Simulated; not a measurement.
# Ti2SiGe2: what a guessed cell relaxes into, part 4 of 4

Where does this trial cell of Ti2SiGe2 go when cell and atoms are let free?

DFT PBE, scalar-relativistic, plane waves, PAW. The steps go on from the part before.

## (7) Summary of results

This closing draws on all 4 parts. Changes of volume or cell count from the first structure of part 1.

| quantity | value |
| --- | --- |
| symmetry at the end (tolerance 0.05 Å) | space group P6/mmm (No. 191) |
| conventional cell | a = 4.603 Å, b = 4.603 Å, c = 6.871 Å, α = 90.00°, β = 90.00°, γ = 120.00° |
| volume | 25.21 Å³/atom |
| energy over the elements | +1.11 eV/atom |
| gap on the mesh | none (metal) |

In words: The space group P6/mmm (No. 191) is kept, and the volume per atom grows by 27.5 % from the first guess. The formation energy is positive, so the separate elements lie lower. No finished test with a distortion of lower symmetry is shown, so the end may be a saddle point. Where forces pass 15 eV/Å atoms stand far too close, the PAW spheres overlap strongly and those numbers are rough. Other magnetic orders were not searched.

Time and hardware: 5 of the runs behind this (inputs of 5 atoms) needed 5 s to 1.9 min of wall time each (median 51 s), on one thread of Arm Neoverse V2. The hosts were shared, so the times are rough. The program was a development build.
